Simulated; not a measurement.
C2H6AlN, SMILES C[CH]1[NH][AlH]1, energies of removing a hydrogen

Program: the DFT code, driven from Python.

Run as a notebook:

```python
import dft as az
from ase import Atoms
```

```python
def energy(molecule, charge=0, unpaired=0):
    calc = (
        molecule.calculation()
        .basis(gaussian='def2-SVPD')
        .functional('r2SCAN')
    )
    if charge:
        calc = calc.charge(charge)
    if unpaired:
        calc = calc.spin('collinear', total=unpaired)
    report = calc.run(threads=1).report
    if report['published_state_doubts']:
        print('  doubts:', report['published_state_doubts'])
    return report['free_energy_ev']
```

```python
def without(molecule, index):
    rest = az.Crystal.molecule()
    for i, site in enumerate(molecule.cartesian_sites):
        if i != index:
            rest = rest.atom(site.symbol, site.position_ang)
    return rest
```

```python
atoms = Atoms(['C', 'C', 'N', 'Al', 'H', 'H', 'H', 'H', 'H', 'H'], positions=[
    [-1.0491, 0.5948, -0.2821],
    [-0.1775, -0.541, -0.0103],
    [0.5207, -0.3632, 1.2427],
    [1.7682, -0.2445, -0.3143],
    [-1.3412, 0.6533, -1.3937],
    [-2.038, 0.5313, 0.2814],
    [-0.6065, 1.6116, -0.0065],
    [-0.5723, -1.5363, -0.1378],
    [0.7464, -1.2897, 1.7108],
    [2.8325, 0.5325, -1.0873],
])
system = az.Crystal.molecule_from_ase(atoms)
```

```python
whole = energy(system, 0)
hydrogen = energy(az.Crystal.molecule().atom('H', (0, 0, 0)), 0, 1)
print(f'E(molecule) = {whole:.5f} eV, E(H) = {hydrogen:.5f} eV')
for index in [6, 7, 8]:
    radical = energy(without(system, index), 0, 1)
    print(f'H{index}: homolysis {96.485332 * (radical + hydrogen - whole):.1f} kJ/mol')
```

    E(molecule) = -10248.77082 eV, E(H) = -13.58417 eV
    H6: homolysis 449.1 kJ/mol
    H7: homolysis 402.3 kJ/mol
    H8: homolysis 392.2 kJ/mol

Reading the output:
- Total energies depend on the basis set; only differences at equal settings carry meaning.
- The geometry is a force-field or estimated start, not a minimum of this method, and the basis set is short of its limit. All parts are taken at fixed geometry, without zero-point energy.
- The expectation value of S² is noticeably off S(S+1) in at least one run, so that state is spin-contaminated.
- The whole script took 89 s on 1 thread of Arm Neoverse V2, on a shared host, peak memory 0.41 GiB.
